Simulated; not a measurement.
# Li17Mg, Li50Mg3 defect cell: relaxing cell and atoms and relaxing the atoms, part 3 of 4

Aim: for Li17Mg, Li50Mg3 defect cell, 5 runs in a chain (relaxing cell and atoms and relaxing the atoms).

DFT PBE, scalar-relativistic, plane waves, PAW.

## (5) Relaxing the atoms

It takes the final geometry of step 2: 1 atom is removed.

Contents of input.yaml:

```yaml
crystal:
  lattice:
    - [10.3083067667, 0.0, 0.0]
    - [0.0, 10.3083067667, 0.0]
    - [0.0, 0.0, 10.3083067667]
  atoms:
    - { symbol: Li, position: [0.0002916994, -0.0036761591, -0.0023154194] }
    - { symbol: Li, position: [0.0039049018, 0.0053065777, 0.3341424921] }
    - { symbol: Li, position: [0.0001905608, 0.0025363931, 0.6686123622] }
    - { symbol: Li, position: [0.0026351236, 0.3354553294, 0.0037210562] }
    - { symbol: Mg, position: [0.0011123292, 0.3358096331, 0.3375774457] }
    - { symbol: Li, position: [-0.0030273929, 0.3318343681, 0.6596965331] }
    - { symbol: Li, position: [-0.0026995068, 0.668473557, 0.0006268998] }
    - { symbol: Li, position: [-0.0003557436, 0.6592363499, 0.3302428411] }
    - { symbol: Li, position: [0.0024288543, 0.6659352975, 0.6688696951] }
    - { symbol: Li, position: [0.3338916572, 0.0016878071, 0.0012257565] }
    - { symbol: Li, position: [0.333938628, -0.0003003809, 0.3332554974] }
    - { symbol: Li, position: [0.333410859, -0.0021231711, 0.6651436654] }
    - { symbol: Li, position: [0.3338679776, 0.3319556476, 0.0009371481] }
    - { symbol: Li, position: [0.3269762383, 0.331655354, 0.3314280067] }
    - { symbol: Li, position: [0.3339274009, 0.3338977781, 0.6678322023] }
    - { symbol: Li, position: [0.3333160931, 0.6662218523, -0.0005744717] }
    - { symbol: Li, position: [0.3340421159, 0.668836301, 0.3354638968] }
    - { symbol: Li, position: [0.3336483002, 0.6681689711, 0.6657572859] }
    - { symbol: Li, position: [0.6658199411, -0.0036489122, -0.0021392133] }
    - { symbol: Li, position: [0.6625702036, -0.0008609289, 0.3332845615] }
    - { symbol: Li, position: [0.6664537295, 0.0024793991, 0.6683707267] }
    - { symbol: Li, position: [0.6636536893, 0.3350366146, -0.0024039746] }
    - { symbol: Li, position: [0.6716633133, 0.3353539722, 0.3371354291] }
    - { symbol: Li, position: [0.6690758039, 0.332009948, 0.6659774403] }
    - { symbol: Li, position: [0.668992667, 0.6682268266, 0.000724557] }
    - { symbol: Li, position: [0.6663893148, 0.6658771384, 0.3300099839] }
    - { symbol: Li, position: [0.6645452282, 0.6652755082, 0.6681980314] }
    - { symbol: Li, position: [0.1630428353, 0.1648984018, 0.1643884017] }
    - { symbol: Li, position: [0.1693104691, 0.1655287562, 0.5026183347] }
    - { symbol: Li, position: [0.1661058503, 0.1681779069, 0.8328799023] }
    - { symbol: Li, position: [0.1689516882, 0.5020781123, 0.1651459829] }
    - { symbol: Li, position: [0.1691254241, 0.5015614631, 0.5022764708] }
    - { symbol: Li, position: [0.1660528814, 0.4988084292, 0.8331303656] }
    - { symbol: Li, position: [0.1661939407, 0.8327952594, 0.1677409878] }
    - { symbol: Li, position: [0.1600877012, 0.8328884708, 0.4989275276] }
    - { symbol: Li, position: [0.5060466919, 0.1684796721, 0.1679671508] }
    - { symbol: Li, position: [0.4990249538, 0.1687539154, 0.4990668984] }
    - { symbol: Li, position: [0.4989696406, 0.1660212261, 0.8327238341] }
    - { symbol: Li, position: [0.4991923493, 0.4990494823, 0.1681760257] }
    - { symbol: Li, position: [0.4990201981, 0.4984277736, 0.4987659347] }
    - { symbol: Li, position: [0.4993868936, 0.5007210629, 0.8334864759] }
    - { symbol: Li, position: [0.4987484376, 0.8325002292, 0.165385068] }
    - { symbol: Li, position: [0.5057445542, 0.8330668489, 0.5007651635] }
    - { symbol: Li, position: [0.4989934998, 0.8329444997, 0.8335044522] }
    - { symbol: Mg, position: [0.8303207469, 0.1641472122, 0.1637405578] }
    - { symbol: Li, position: [0.8312830377, 0.1590791085, 0.4965598187] }
    - { symbol: Li, position: [0.834843139, 0.1685883138, 0.8400829912] }
    - { symbol: Li, position: [0.8309744776, 0.4957013554, 0.1639271409] }
    - { symbol: Li, position: [0.8319139653, 0.5080565235, 0.5021959457] }
    - { symbol: Li, position: [0.8349465801, 0.4986355448, 0.8333680886] }
    - { symbol: Li, position: [0.8350330425, 0.8392290954, 0.1731511232] }
    - { symbol: Mg, position: [0.8349537607, 0.8331832425, 0.4988120543] }
    - { symbol: Li, position: [0.8329182953, 0.8326217628, 0.8266771677] }
scf:
  occupations: { method: methfessel_paxton, width: 0.1 }
output:
  forces: true
  stress: false
  eigenvalues: true
hamiltonian:
  xc: pbe
kpoints:
  mp_grid: { grid: [4, 4, 4] }
relax:
  f_tol: 0.01
  adjacent_minimum: "off"
```

On the command line:

```
$ dft run input.yaml --threads 4 --pin off --max-ram 14336MiB --backend cpu --events-out ev --progress --plain --runs-dir out
```

Standard output:

```text
Warning: RAYON_NUM_THREADS=4 ignored (pool sized by the plan → 4); use --threads N
Engine: dft, x86_64-unknown-linux-gnu
Pseudopotentials: kind: paw
Pseudopotential: Li, paw, valence charge 3, recommended cutoff 420 eV (normal), Li.paw
Pseudopotential: Mg, paw, valence charge 10, recommended cutoff 420 eV (normal), Mg.paw
Functional definition: PBE
  parameter kappa = 0.804
  parameter beta = 0.06672455060314922
  exchange = pbe_x(kappa = kappa, mu = beta*pi^2/3)
  correlation = pbe_c(beta = beta)
Crystal: 53 atoms, lattice volume = 1095.373 Å³
Basis set: ecut = 420 eV, 21367 PW (Γ), exchange–correlation on 144×144×144 points (8 copies of the dense FFT grid, shifted against one another)
Bands: 143, of which v1, the nominal top of the filled ones, is band 90 counted from 1 (89 counted from 0)
Symmetry: 1 space group operations
Space group: P1 (ITA 1), of the structure as read, at distance tolerance 1.0e-4 Å
k-points: 36 of 64 (time reversal used)
Non-local potential: Li, projectors of the file, l = 0: 3, l = 1: 2, l = 2: 1
Non-local potential: Mg, projectors of the file, l = 0: 3, l = 1: 2, l = 2: 1
PAW form: soft (Blöchl's): semilocal exchange-correlation on the pseudo side does not see the compensation charge
PAW one-centre angular grid: Li, 110 points (default); XC on 64 Gauss nodes
PAW one-centre angular grid: Mg, 110 points (default); XC on 64 Gauss nodes
Initial density: superposition of atomic densities (neutral atoms: chi_scale 0, normalization atom), corrected by the library's trained network
Initial wavefunctions: pseudopotential atomic-orbital guess
Functional: x = pbe(κ = 0.804, μ = 0.2195149727645171), c = pbe(β = 0.06672455060314922)
SCF iter   1: F=—  HF=-16005.495304 eV  |F-HF|=—  |Δ(HF+E_count)|=         —  Δρ=6.75e-4  dr2=5.04e-2  ethr=1.77e-3  ⟨swp⟩=10.7  Hψ=31078  notcnv=0  defer=533
preconditioner: auto → Kerker (q_TF=auto, 2.019 Å⁻¹)  [metal: Δε(μ)=0.005 eV  Ē_g=4.032 eV  σ=0.100 eV  W_gap=0.04  n_scr=146 (ndim 8)  ℏωp=8.4 eV  f_vac=0.000  D(μ)=26.27/eV (n_scr^D=170)]
SCF iter   2: F=—  HF=-16005.511093 eV  |F-HF|=—  |Δ(HF+E_count)|=   1.58e-2  S|Δr|=    0.00e0  Δρ=3.43e-4  dr2=7.59e-3  ethr=2.80e-5  ⟨swp⟩=1.9  Hψ=6181  notcnv=0  defer=589
SCF iter   3: F=—  HF=-16005.510497 eV  |F-HF|=—  |Δ(HF+E_count)|=   5.96e-4  S|Δr|=    0.00e0  Δρ=2.19e-4  dr2=2.72e-3  ethr=4.21e-6  ⟨swp⟩=1.0  Hψ=3791  notcnv=0  defer=589
SCF iter   4: F=—  HF=-16005.510190 eV  |F-HF|=—  |Δ(HF+E_count)|=   3.07e-4  S|Δr|=    0.00e0  Δρ=4.73e-5  dr2=7.80e-5  ethr=1.51e-6  ⟨swp⟩=2.0  Hψ=4653  notcnv=0  defer=589
SCF iter   5: F=—  HF=-16005.510021 eV  |F-HF|=—  |Δ(HF+E_count)|=   1.68e-4  S|Δr|=    0.00e0  Δρ=2.27e-5  dr2=1.49e-5  ethr=4.34e-8  ⟨swp⟩=2.1  Hψ=7037  notcnv=0  defer=589
SCF iter   6: F=-16005.510018 eV  HF=-16005.510020 eV  |F-HF|=1.31e-6  |Δ(HF+E_count)|=   1.69e-6  S|Δr|=    0.00e0  Δρ=6.90e-6  dr2=1.94e-6  ethr=1.39e-9  ⟨swp⟩=13.8  Hψ=28890  notcnv=0
SCF 1 converged in 6 iterations: F = -16005.510018 eV  dr2 = 1.94e-6
relax step   1: F+E_penalty+E_count = -16005.51001847 eV  Δ(F+E_penalty+E_count) = +0.000e0 eV  max|allowed force component| = 8.550e-2 eV/Å  Δτ_max = 0.0000 Å  (6 SCF iters, dr2 threshold 2.50e-6 eV, accepted)
[... from here on, the SCF cycles and remarks between the steps are left out ...]
relax step   2: F+E_penalty+E_count = -16005.58368015 eV  Δ(F+E_penalty+E_count) = -7.366e-2 eV  max|allowed force component| = 3.555e-2 eV/Å  Δτ_max = 0.1099 Å  (7 SCF iters, dr2 threshold 4.57e-7 eV, accepted)
relax step   3: F+E_penalty+E_count = -16005.60691366 eV  Δ(F+E_penalty+E_count) = -2.323e-2 eV  max|allowed force component| = 1.288e-2 eV/Å  Δτ_max = 0.1426 Å  (8 SCF iters, accepted)
relax step   4: F+E_penalty+E_count = -16005.60822454 eV  Δ(F+E_penalty+E_count) = -1.311e-3 eV  max|allowed force component| = 2.384e-3 eV/Å  Δτ_max = 0.0404 Å  (6 SCF iters, accepted)
relax step   5: F+E_penalty+E_count = -16005.60842527 eV  Δ(F+E_penalty+E_count) = -2.007e-4 eV  max|allowed force component| = 1.389e-3 eV/Å  Δτ_max = 0.0269 Å  (5 SCF iters, accepted)
relax step   6: F+E_penalty+E_count = -16005.60849992 eV  Δ(F+E_penalty+E_count) = -7.466e-5 eV  max|allowed force component| = 1.824e-3 eV/Å  Δτ_max = 0.0158 Å  (4 SCF iters, accepted)
relax step   7: F+E_penalty+E_count = -16005.60855858 eV  Δ(F+E_penalty+E_count) = -5.866e-5 eV  max|allowed force component| = 1.592e-3 eV/Å  Δτ_max = 0.0149 Å  (4 SCF iters, accepted)
SCF converged after 4 iterations
Stability not checked: this state was not tested for a lower state beside it, because cold or Methfessel-Paxton smearing, or corrected tetrahedra, fill the levels in a way that the test cannot read (fill_not_monotonic; see scf.lower_state_search)
Free energy (F): -16005.608559 eV
Harris-Foulkes:  -16005.608559 eV  (|F-HF|=2.34e-8)
Internal energy: -16005.604486 eV  (E = F + TS)
E sigma→0 (E₀):  -16005.607541 eV
Entropy (-TS):   -0.004072 eV (-0.077 meV/atom)
Fermi energy:    1.275023 eV
--- Per-component energies (eV) ---
  E_band       = -5731.185870
  E_kinetic    = 1282.525052
  E_local      = -12981.534813  (includes V_loc(G=0)·N_el)
  E_nonlocal   = -1374.667859
  E_hartree    = 4408.192319
  E_xc         = -587.507159
  E_vxc        = -756.475795  (∫ρ·V_xc dr)
  E_paw        = -1928.467645  (= ΣΔE_a)
  E_vpaw       = -717.418533  (= ΣTr[D̂ρ^β])
  E_aug_tail   = 0.000512  (compensation charges beyond the density's cutoff)
  E_ewald      = -4824.144893
  E_smearing   = -0.004072  (= −TS)
  E_closure    = -0.000000  (closes the sum)
  Σ components = -16005.608559   (vs F -16005.608559, Δ=0.00e0)
--- Forces (eV/Å), atoms counted from 1 ---
  atom   1  Li     0.00018320     0.00008125    -0.00007029
  atom   2  Li    -0.00077310     0.00026120    -0.00008347
  atom   3  Li    -0.00019708    -0.00040970    -0.00023228
  atom   4  Li    -0.00057331    -0.00000180     0.00052433
  atom   5  Mg     0.00004068     0.00004124     0.00006509
  atom   6  Li    -0.00073547    -0.00040663    -0.00020033
  atom   7  Li     0.00007802    -0.00015339    -0.00045955
  atom   8  Li    -0.00067152    -0.00054048     0.00003484
  atom   9  Li    -0.00051667     0.00006965    -0.00022960
  atom  10  Li    -0.00012141    -0.00039161    -0.00032065
  atom  11  Li    -0.00023309    -0.00000029    -0.00043342
  atom  12  Li     0.00013533     0.00049895    -0.00030812
  atom  13  Li    -0.00045971     0.00040664     0.00004238
  atom  14  Li    -0.00009096     0.00024572     0.00004958
  atom  15  Li    -0.00046020    -0.00021784    -0.00019721
  atom  16  Li     0.00029826    -0.00076304     0.00039741
  atom  17  Li    -0.00031935    -0.00037282    -0.00012324
  atom  18  Li    -0.00093758     0.00049537     0.00055553
  atom  19  Li    -0.00062609     0.00020190     0.00053226
  atom  20  Li    -0.00041904    -0.00017164    -0.00025831
  atom  21  Li    -0.00025346     0.00044570    -0.00023349
  atom  22  Li    -0.00061458     0.00002129     0.00033028
  atom  23  Li    -0.00067750     0.00005512     0.00016887
  atom  24  Li    -0.00012146    -0.00026469     0.00013205
  atom  25  Li    -0.00032608    -0.00061665     0.00044711
  atom  26  Li    -0.00033189    -0.00008418     0.00035380
  atom  27  Li     0.00027538    -0.00022840     0.00046041
  atom  28  Li     0.00064397     0.00020971     0.00028063
  atom  29  Li     0.00066477     0.00012275    -0.00030696
  atom  30  Li     0.00048052    -0.00065755     0.00007664
  atom  31  Li     0.00026207    -0.00004456     0.00040286
  atom  32  Li     0.00009978    -0.00002110     0.00005066
  atom  33  Li     0.00021490     0.00079986    -0.00025601
  atom  34  Li     0.00066943    -0.00014877    -0.00044791
  atom  35  Li     0.00023098     0.00004598     0.00159157
  atom  36  Li     0.00077455     0.00028529     0.00040806
  atom  37  Li     0.00047219     0.00006366    -0.00016500
  atom  38  Li     0.00044559     0.00021870     0.00022132
  atom  39  Li     0.00044910     0.00007644    -0.00029349
  atom  40  Li     0.00048492    -0.00012819    -0.00030773
  atom  41  Li     0.00055051    -0.00002198    -0.00025168
  atom  42  Li     0.00055301    -0.00028899     0.00012151
  atom  43  Li     0.00062177     0.00012541     0.00009325
  atom  44  Li    -0.00089367     0.00003463     0.00005059
  atom  45  Mg    -0.00043030     0.00046422     0.00045700
  atom  46  Li    -0.00021040     0.00004473    -0.00093828
  atom  47  Li     0.00034228     0.00004259     0.00008171
  atom  48  Li     0.00035187    -0.00028747    -0.00023062
  atom  49  Li     0.00010176    -0.00030270    -0.00047583
  atom  50  Li     0.00035008    -0.00014659    -0.00036677
  atom  51  Li     0.00051403     0.00017789    -0.00003711
  atom  52  Mg    -0.00016549     0.00065305    -0.00067348
  atom  53  Li     0.00084172     0.00049835    -0.00002905
  max |Σ_I F_I| component: 2.87e-5 eV/Å
--- Band table (eV; the first three rows and the last of 36) ---
  k-point 0: bands = ["-74.6052", "-74.5966", "-74.5626", "-45.4611", "-45.4430", "-45.3945", "-45.3889", "-45.3861", "-45.3550", "-45.3416", "-45.3127", "-45.3021", "-45.2971", "-45.2944", "-45.2920", "-45.2850", "-45.2798", "-45.2771", "-45.2753", "-45.2729", "-45.2726", "-45.2688", "-45.2640", "-45.2625", "-45.2604", "-45.2598", "-45.2557", "-45.2548", "-45.2544", "-45.2517", "-45.2457", "-45.2434", "-45.2423", "-45.2313", "-45.2273", "-45.2253", "-45.2223", "-45.2192", "-45.2153", "-45.2109", "-45.2073", "-45.1943", "-45.1887", "-45.1859", "-45.1850", "-45.1843", "-45.1811", "-45.1796", "-45.1788", "-45.1633", "-45.1588", "-45.1274", "-45.1025", "-41.3613", "-41.3593", "-41.3579", "-41.3524", "-41.3519", "-41.3496", "-41.3201", "-41.3159", "-41.3132", "-2.8470", "-2.1069", "-1.6935", "-1.6706", "-1.2798", "-1.2716", "-1.2230", "-0.6937", "-0.6285", "-0.5004", "-0.3581", "-0.3353", "-0.3040", "-0.2883", "-0.2689", "-0.2488", "-0.2130", "-0.1849", "-0.1202", "0.6237", "0.6987", "0.7224", "0.7642", "0.7855", "0.8107", "0.8124", "0.8361", "1.7703", "1.8288", "1.8621", "1.8824", "1.9003", "1.9164", "1.9606", "2.0316", "2.0705", "2.0892", "2.1345", "2.1420", "2.1734", "2.1998", "2.2165", "2.3672", "2.4706", "2.4820", "3.4055", "3.4338", "3.4425", "3.4525", "3.4752", "3.4923", "3.5017", "3.5119", "3.5281", "3.5478", "3.5607", "3.5991", "3.6166", "3.6816", "3.7516", "3.7660", "4.0871", "4.3622", "4.3978", "4.5034", "4.5238", "4.5757", "4.6219", "4.6613", "4.6751", "4.7266", "4.7710", "4.8127", "6.6261", "6.7113", "6.7747", "6.8049", "6.8120", "6.8557", "6.9194", "7.0104"]
[... 3 lines left out ...]
--- Relaxed structure (7 steps of the walk, 7 accepted, 0 SCFs on fresh bases) ---
  F+E_penalty+E_count = -16005.60855858 eV   max|allowed force component| = 1.592e-3 eV/Å
  atoms:
    - { symbol: Li, position: [0.012915849976521055, -0.015809750545559102, -0.013188784797002268] }
    - { symbol: Li, position: [0.003854522201994527, 0.007005947916078319, 0.3349487140009416] }
    - { symbol: Li, position: [0.006317102551094996, -0.0030228781198865058, 0.674492680815779] }
    - { symbol: Li, position: [0.0028365563287221333, 0.3366935679321498, 0.007320333880843423] }
    - { symbol: Mg, position: [0.0024081022026033747, 0.33534250061487353, 0.33602105699858825] }
    - { symbol: Li, position: [-0.004535504857761232, 0.32740984283975205, 0.6575583588922383] }
    - { symbol: Li, position: [0.002721266382435547, 0.6738662228305778, -0.004599301825505507] }
    - { symbol: Li, position: [-0.0007511647656629694, 0.6580426304506711, 0.32837597011862246] }
    - { symbol: Li, position: [0.017920575795900732, 0.6839284499063557, 0.6851044756902435] }
    - { symbol: Li, position: [0.3262535702529984, -0.005193725080100471, -0.006482147134495922] }
    - { symbol: Li, position: [0.33563316084853817, -0.0007601952100153859, 0.3328481769923863] }
    - { symbol: Li, position: [0.3184186098735572, -0.016209762401529246, 0.679715588250037] }
    - { symbol: Li, position: [0.3343573311582236, 0.33112733417754076, 0.0015453334876996264] }
    - { symbol: Li, position: [0.327520641560121, 0.332937686839272, 0.33171100877009724] }
    - { symbol: Li, position: [0.3356627591099835, 0.33402190989168346, 0.6664782559383473] }
    - { symbol: Li, position: [0.3125321747305549, 0.6832570512194265, -0.020430602521721075] }
    - { symbol: Li, position: [0.334624847662634, 0.6678791335281128, 0.3389497942949973] }
    - { symbol: Li, position: [0.3277864879196812, 0.6731866317903397, 0.6703566380629957] }
    - { symbol: Li, position: [0.6641035263299883, -0.0032994654314290597, 4.013507143840425e-6] }
    - { symbol: Li, position: [0.6630597601163881, -0.0026811504676806284, 0.3318371811629049] }
    - { symbol: Li, position: [0.6684061338626476, 0.0046651288376637476, 0.6675924787180951] }
    - { symbol: Li, position: [0.6643289647069442, 0.335047023931755, -0.0010729830220387116] }
    - { symbol: Li, position: [0.6701503387322556, 0.3365658977290219, 0.3364037518490458] }
    - { symbol: Li, position: [0.6691875525120171, 0.3321455387071472, 0.6661742069551058] }
    - { symbol: Li, position: [0.6720001496283066, 0.6672750772959329, 0.0011103396010992887] }
    - { symbol: Li, position: [0.6670543669144192, 0.6658487833299076, 0.33119655078381716] }
    - { symbol: Li, position: [0.6651041879622512, 0.6629151802369573, 0.6666379783688632] }
    - { symbol: Li, position: [0.16369747252290948, 0.1623671890755741, 0.1630509336165946] }
    - { symbol: Li, position: [0.17089300634893786, 0.16327671595289545, 0.503736632996113] }
    - { symbol: Li, position: [0.16484482267292197, 0.17945905721524472, 0.8333963547168461] }
    - { symbol: Li, position: [0.1709566297059181, 0.5056954259301939, 0.16287879472078784] }
    - { symbol: Li, position: [0.1657031446260105, 0.5031759110745295, 0.5054469099044583] }
    - { symbol: Li, position: [0.1636702335401894, 0.4854024299550049, 0.8308749776493606] }
    - { symbol: Li, position: [0.16593020156889168, 0.8328042949361472, 0.17942698759480402] }
    - { symbol: Li, position: [0.159061249595153, 0.832889074865164, 0.4876696656282142] }
    - { symbol: Li, position: [0.5030904241844062, 0.16569461347992148, 0.16602006383247334] }
    - { symbol: Li, position: [0.49478736627478304, 0.16236966444242615, 0.5040036860389919] }
    - { symbol: Li, position: [0.4970847203661251, 0.16340800415665035, 0.8323396798371313] }
    - { symbol: Li, position: [0.49254252600068194, 0.507911958849698, 0.16063398380436114] }
    - { symbol: Li, position: [0.497375874724747, 0.500475690876651, 0.5014423490432834] }
    - { symbol: Li, position: [0.49702425094774094, 0.5037610155526983, 0.8354792383016166] }
    - { symbol: Li, position: [0.4943066490741698, 0.8287989151925378, 0.16121733511347155] }
    - { symbol: Li, position: [0.5047129167019891, 0.8345835880534509, 0.5041260409104189] }
    - { symbol: Li, position: [0.5111366064013492, 0.8321285941509774, 0.8323592883943524] }
    - { symbol: Mg, position: [0.8347291349310891, 0.15988050734741305, 0.16059532379283636] }
    - { symbol: Li, position: [0.8326860066258527, 0.1571871530442252, 0.49661617127362595] }
    - { symbol: Li, position: [0.837243041279589, 0.16674279281751847, 0.8425742657193989] }
    - { symbol: Li, position: [0.8331686495843107, 0.49828752731339954, 0.1627928887008474] }
    - { symbol: Li, position: [0.8405732176095223, 0.5123460950801537, 0.5075122459668217] }
    - { symbol: Li, position: [0.8392262850459478, 0.4997571125724177, 0.8321412400274941] }
    - { symbol: Li, position: [0.8378508162712373, 0.8396532294556761, 0.17166117936769376] }
    - { symbol: Mg, position: [0.8380789766735065, 0.832641562016615, 0.5006252596281547] }
    - { symbol: Li, position: [0.8216029480246642, 0.8337220045437991, 0.827033735680721] }
```

Run time: 9.1 min. Hardware: 4 threads of Intel Xeon 6975P-C (Granite Rapids), shared host; peak memory 5.9 GiB.

Step by step:

| step | E - E(step 1) (eV/cell) | largest force component (eV/Å) |
| --- | --- | --- |
| 1 | 0.0000 | 0.0855 |
| 2 | -0.0737 | 0.0356 |
| 3 | -0.0969 | 0.0129 |
| 4 | -0.0982 | 0.0024 |
| 5 | -0.0984 | 0.0014 |
| 6 | -0.0985 | 0.0018 |
| 7 | -0.0985 | 0.0016 |

Step 1 is the start.

## (6) Relaxing the atoms

It takes the final geometry of step 2: 1 atom is removed.

input.yaml, as its differences from that of step 5:

```diff
@@ -18,3 +18,2 @@
     - { symbol: Li, position: [0.333410859, -0.0021231711, 0.6651436654] }
-    - { symbol: Li, position: [0.3338679776, 0.3319556476, 0.0009371481] }
     - { symbol: Li, position: [0.3269762383, 0.331655354, 0.3314280067] }
@@ -41,2 +40,3 @@
     - { symbol: Li, position: [0.1600877012, 0.8328884708, 0.4989275276] }
+    - { symbol: Li, position: [0.1681509588, 0.8333952595, 0.8337357001] }
     - { symbol: Li, position: [0.5060466919, 0.1684796721, 0.1679671508] }
```

On the command line:

```
$ dft run input.yaml --threads 4 --pin off --max-ram 14336MiB --backend cpu --events-out ev --progress --plain --runs-dir out
```

Standard output, shortened:

```text
Warning: RAYON_NUM_THREADS=4 ignored (pool sized by the plan → 4); use --threads N
[...]
Pseudopotentials: kind: paw
Pseudopotential: Li, paw, valence charge 3, recommended cutoff 420 eV (normal), Li.paw
Pseudopotential: Mg, paw, valence charge 10, recommended cutoff 420 eV (normal), Mg.paw
Functional definition: PBE
[...]
Crystal: 53 atoms, lattice volume = 1095.373 Å³
[...]
    - { symbol: Li, position: [0.83057045397617, 0.4976028933982143, 0.165625418044594] }
    - { symbol: Li, position: [0.8325666560667591, 0.5071684865755188, 0.5017782526837686] }
    - { symbol: Li, position: [0.8361126622567854, 0.49997856237257965, 0.8316215162123096] }
    - { symbol: Li, position: [0.8345504502623767, 0.8389451394103721, 0.17381877320322073] }
    - { symbol: Mg, position: [0.8346888404568841, 0.833077888439013, 0.4993938439358356] }
    - { symbol: Li, position: [0.8329542081032477, 0.8327542280299506, 0.8256822397990419] }
```

Wall time 6 min (4 threads of Intel Xeon 6975P-C (Granite Rapids), shared host); peak memory 5.9 GiB.

Step by step:

```csv
step,E - E(step 1) (eV/cell),largest force component (eV/Å)
1,0.0000,0.0844
2,-0.0625,0.0288
3,-0.0801,0.0129
4,-0.0808,0.0014
```

Step 1 is the start.

(Part 3 of 4 ends here.)
